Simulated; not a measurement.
# FeAs (element-swapped structure): how the settings move a relaxation

How sensitive is a relaxation of FeAs (element-swapped structure) to its settings? A reference run comes first, then four runs with altered input.

Method: reference: DFT LDA, plane waves, PAW, scalar-relativistic, collinear spin.

## (1) Starting point

It takes space group Fm-3m (No. 225, cubic). The conventional cell has a = 5.199 Å, b = 5.199 Å, c = 5.199 Å, α = 90.00°, β = 90.00°, γ = 90.00°. Fe (site symmetry m-3m) has 6 As at 2.60 Å as nearest neighbours. Around As (site symmetry m-3m) lie 6 Fe at 2.60 Å.

Coordinates:

```
CELL_PARAMETERS angstrom
0.00000 2.59938 2.59938
2.59938 0.00000 2.59938
2.59938 2.59938 0.00000
ATOMIC_POSITIONS crystal
Fe 0.00000 0.00000 0.00000
As 0.50000 0.50000 0.50000
```

## (2) The reference run

input.yaml

```yaml
crystal:
  lattice:
    - [0.0, 2.59937749, 2.59937749]
    - [2.59937749, 0.0, 2.59937749]
    - [2.59937749, 2.59937749, 0.0]
  atoms:
    - { symbol: Fe, position: [0.0, 0.0, 0.0], spin: 2.6 }
    - { symbol: As, position: [0.5, 0.5, 0.5] }
kpoints:
  mp_grid: { grid: [6, 6, 6], shift: [0, 0, 0] }
magnetization:
  spin_polarized: true
scf:
  occupations: { method: fermi_dirac, width: 0.0215 }
hamiltonian:
  pseudopotentials: { kind: paw }
  xc: lda
basis:
  ecutwfc: 420
output:
  forces: true
  stress: true
  eigenvalues: true
relax:
  max_steps: 40
  cell: {}
```

On the command line:

```bash
$ dft run input.yaml --threads 1 --pin off --max-ram 2560MiB --backend cpu --events-out ev --progress --plain --runs-dir out
```

## (3) Variant: mp_grid.grid [5, 5, 5], hubbard.sites [{species: Fe, l: d, u_eff: 5.0}], hubbard.double_counting fll

Changes to input.yaml since step 2:

```diff
@@ -9,3 +9,3 @@
 kpoints:
-  mp_grid: { grid: [6, 6, 6], shift: [0, 0, 0] }
+  mp_grid: { grid: [5, 5, 5], shift: [0, 0, 0] }
 magnetization:
@@ -17,2 +17,3 @@
   xc: lda
+  hubbard: { sites: [{ species: Fe, l: d, u_eff: 5.0 }], double_counting: fll }
 basis:
@@ -23,2 +24,6 @@
   eigenvalues: true
+  write_density: true
+  write_potential: true
+  elf: true
+  volumetric_format: npy
 relax:
```

## (4) Changing settings: occupations.width 0.005, f_tol 0.05, max_displacement 0.3

Changes to input.yaml since step 2:

```diff
@@ -13,3 +13,3 @@
 scf:
-  occupations: { method: fermi_dirac, width: 0.0215 }
+  occupations: { method: fermi_dirac, width: 0.005 }
 hamiltonian:
@@ -26 +26,3 @@
   cell: {}
+  f_tol: 0.05
+  max_displacement: 0.3
```

## (5) Changing settings: starting moments, accuracy high, spin_polarized left out

Changes to input.yaml since step 2:

```diff
@@ -6,3 +6,3 @@
   atoms:
-    - { symbol: Fe, position: [0.0, 0.0, 0.0], spin: 2.6 }
+    - { symbol: Fe, position: [0.0, 0.0, 0.0] }
     - { symbol: As, position: [0.5, 0.5, 0.5] }
@@ -10,4 +10,2 @@
   mp_grid: { grid: [6, 6, 6], shift: [0, 0, 0] }
-magnetization:
-  spin_polarized: true
 scf:
@@ -26 +24,2 @@
   cell: {}
+accuracy: high
```

## (6) Variant: xc revpbe, hubbard.sites [{species: Fe, l: d, u_eff: 2.0}], hubbard.double_counting fll

Changes to input.yaml since step 2:

```diff
@@ -16,3 +16,4 @@
   pseudopotentials: { kind: paw }
-  xc: lda
+  xc: revpbe
+  hubbard: { sites: [{ species: Fe, l: d, u_eff: 2.0 }], double_counting: fll }
 basis:
@@ -23,2 +24,6 @@
   eigenvalues: true
+  write_density: true
+  write_potential: true
+  elf: true
+  volumetric_format: npy
 relax:
```

Before running it: what results should come out? Wanted: for each run, ending; energy change; pressure; abs. moment; force.

**Answer**, as computed:

```csv
run,ending,energy change,pressure (GPa),abs. moment (μB),force (eV/Å),cycles,time
reference,converged,0,0.0,1.40,0.00,69,6.9 s
"1: mp_grid.grid [5, 5, 5], hubbard.sites [{species: Fe, l: d, u_eff: 5.0}], hubbard.double_counting fll",converged,+1.55 eV/atom (U changed: no physical gain or loss),0.0,3.86,0.00,135,29 s
"2: occupations.width 0.005, f_tol 0.05, max_displacement 0.3",converged,-0.2 meV/atom (σ→0),0.0,1.42,0.00,48,5.2 s
"3: starting moments, accuracy high, spin_polarized left out",converged,+11.3 meV/atom,0.0,0.00,0.00,39,4.4 s
"4: xc revpbe, hubbard.sites [{species: Fe, l: d, u_eff: 2.0}], hubbard.double_counting fll",converged,not comparable,0.0,3.30,0.00,380,4 min
```

Times don't compare one to one where runs were asked for different outputs or read a saved state (see the inputs); cycles may leave out searches for a lower state.

What this shows: A changed U is a change of model: its shifts are not errors of convergence.

Caveats on the reference run: its magnetic state comes from one start and may not be the lowest.

Time and hardware: 5 timed runs behind this (inputs of 2 atoms) needed 4.4 s to 4 min of wall time each (median 6.9 s), on one thread of Intel Xeon Platinum 8559C (Emerald Rapids). The hosts were shared, so the times are rough. The program was a development build.
